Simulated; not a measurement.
# CH5GeS (SMILES [CH3][GeH][SH]) at UPBE0/cc-pVDZ

What is the vertical ionisation energy of CH5GeS at UPBE0/cc-pVDZ? 

The calculation is run with an electronic-structure code.

30 further runs of the same task are left out: 1 that didn't finish, 29 set aside as unsound or not needed. Runs told in other sessions of the task aren't counted.

## Step 1: The molecule

CH5GeS: 8 atoms, total charge 0, spin state doublet. SMILES: `[CH3][GeH][SH]`. Geometry: relaxed at PBE0-D4/def2-TZVP. This is one conformer, not always the lowest.

Bond lengths: C1–Ge2 1.967 Å, Ge2–S3 2.230 Å, C1–H4 1.092 Å, C1–H5 1.090 Å, C1–H6 1.091 Å, Ge2–H7 1.552 Å, S3–H8 1.343 Å. Angles: C1–Ge2–S3 110.3°, C1–Ge2–H7 111.2°, S3–Ge2–H7 103.3°, Ge2–C1–H4 108.9°, Ge2–C1–H5 110.3°, Ge2–C1–H6 109.7°, Ge2–S3–H8 94.5°, H4–C1–H5 109.3°, H4–C1–H6 109.5°, H5–C1–H6 109.1°.

## Step 2: A single-point energy at UPBE0/cc-pVDZ

The input, job.yaml:

```yaml
crystal:
  periodic: [false, false, false]
  atoms:
    - {symbol: C, position_ang: [-0.733300, 0.635200, -0.565800]}
    - {symbol: Ge, position_ang: [0.934600, -0.393300, -0.399900]}
    - {symbol: S, position_ang: [1.033800, -1.391600, 1.591200]}
    - {symbol: H, position_ang: [-0.786300, 1.357800, 0.251000]}
    - {symbol: H, position_ang: [-1.594800, -0.030400, -0.515000]}
    - {symbol: H, position_ang: [-0.745800, 1.162700, -1.520400]}
    - {symbol: H, position_ang: [2.173100, 0.541200, -0.392200]}
    - {symbol: H, position_ang: [-0.189100, -1.938700, 1.495000]}
basis:
  gaussian: {orbitals: cc-pVDZ}
magnetization: {spin_polarized: true, initial_magnetization: 1}
hamiltonian: {xc: pbe0}
accuracy: high
output: {orbitals: {seedname: orbitals}}
```

Launch:

```
$ dft run job.yaml --threads 1 --pin off --max-ram 2610MiB --events-out events.jsonl --progress --plain --runs-dir runs
```

Log:

```text
Warning: RAYON_NUM_THREADS=1 ignored (pool sized by the plan → 1); use --threads N
Functional definition: PBE0
  name "PBE0"
  parameter a = 0.25
  parameter kappa = 0.804
  parameter beta = 0.06672455060314922
  exchange = (1 - a)*pbe_x(kappa = kappa, mu = beta*pi^2/3) + a*exact_x
  correlation = pbe_c(beta = beta)
1953 factors; integrals over basis functions are off by at most 4.5e-9 eV
mean field evaluation 1: about -68454.5012 eV, gradient 2.9e1 eV
mean field evaluation 2: about -68452.2906 eV, gradient 3.4e1 eV
mean field evaluation 4: about -68458.7715 eV, gradient 1.3e0 eV
mean field evaluation 8: about -68458.9155 eV, gradient 5.7e-2 eV
mean field evaluation 16: about -68458.9156 eV, gradient 1.2e-4 eV
mean field -68458.91557506 eV, -2515.8187442638 hartree, gradient 6.2e-8 eV, S^2 0.752129; 0 other end points of the search recorded, 0 dependent functions left out
reference -68458.91557740 eV, -2515.8187443498 hartree; 30, 29 occupied and 54, 55 virtual orbitals, 1953 factors
Total energy: -68458.91557740 eV, -2515.8187443498 hartree
```

Run time: 18 s. Hardware: 1 thread of Arm Neoverse V1, shared host; peak memory 0.45 GiB.

## Step 3: The singlet cation, same level

The input, run.yaml:

```yaml
crystal:
  periodic: [false, false, false]
  atoms:
    - {symbol: C, position_ang: [-0.733300, 0.635200, -0.565800]}
    - {symbol: Ge, position_ang: [0.934600, -0.393300, -0.399900]}
    - {symbol: S, position_ang: [1.033800, -1.391600, 1.591200]}
    - {symbol: H, position_ang: [-0.786300, 1.357800, 0.251000]}
    - {symbol: H, position_ang: [-1.594800, -0.030400, -0.515000]}
    - {symbol: H, position_ang: [-0.745800, 1.162700, -1.520400]}
    - {symbol: H, position_ang: [2.173100, 0.541200, -0.392200]}
    - {symbol: H, position_ang: [-0.189100, -1.938700, 1.495000]}
basis:
  gaussian:
    orbitals: cc-pVDZ
total_charge: 1
hamiltonian:
  xc: pbe0
accuracy: high
output:
  orbitals: {seedname: orbitals}
```

Launch:

```
$ dft run run.yaml --threads 1 --pin off --max-ram 2610MiB --events-out events.jsonl --progress --plain --runs-dir runs
```

Log:

```text
Warning: RAYON_NUM_THREADS=1 ignored (pool sized by the plan → 1); use --threads N
Functional definition: PBE0
  name "PBE0"
  parameter a = 0.25
  parameter kappa = 0.804
  parameter beta = 0.06672455060314922
  exchange = (1 - a)*pbe_x(kappa = kappa, mu = beta*pi^2/3) + a*exact_x
  correlation = pbe_c(beta = beta)
1952 factors; integrals over basis functions are off by at most 4.5e-9 eV
mean field evaluation 1: about -68441.9140 eV, gradient 5.8e1 eV
mean field evaluation 2: about -68432.6633 eV, gradient 7.4e1 eV
mean field evaluation 4: about -68450.6999 eV, gradient 9.2e0 eV
mean field evaluation 8: about -68451.1329 eV, gradient 6.7e-1 eV
mean field evaluation 16: about -68451.1346 eV, gradient 1.4e-4 eV
mean field -68451.13463530 eV, -2515.5328000018 hartree, gradient 2.8e-8 eV, S^2 0.000000; 0 other end points of the search recorded, 0 dependent functions left out
reference -68451.13463766 eV, -2515.5328000885 hartree; 29, 29 occupied and 55, 55 virtual orbitals, 1952 factors
Total energy: -68451.13463766 eV, -2515.5328000885 hartree
```

Wall time 11 s (1 thread of Arm Neoverse V1, shared host); peak memory 0.3 GiB.

## Step 4: What came out

At UPBE0/cc-pVDZ:

| quantity | value |
| --- | --- |
| doublet CH5GeS: total energy | -2515.81874 Eh |
| doublet CH5GeS: HOMO energy (highest over α and β) | -5.68 eV |
| doublet CH5GeS: LUMO energy (lowest over α and β) | -2.56 eV |
| doublet CH5GeS: ⟨S²⟩ | 0.752 |
| singlet cation: total energy | -2515.53280 Eh |
| singlet cation: HOMO energy | -13.59 eV |
| singlet cation: LUMO energy | -9.79 eV |
| singlet cation: HOMO–LUMO gap | 3.81 eV |
| vertical ionisation energy (to the singlet cation) | 7.781 eV |

**Reading.** Removing an electron at fixed nuclei costs 7.78 eV (179 kcal/mol).
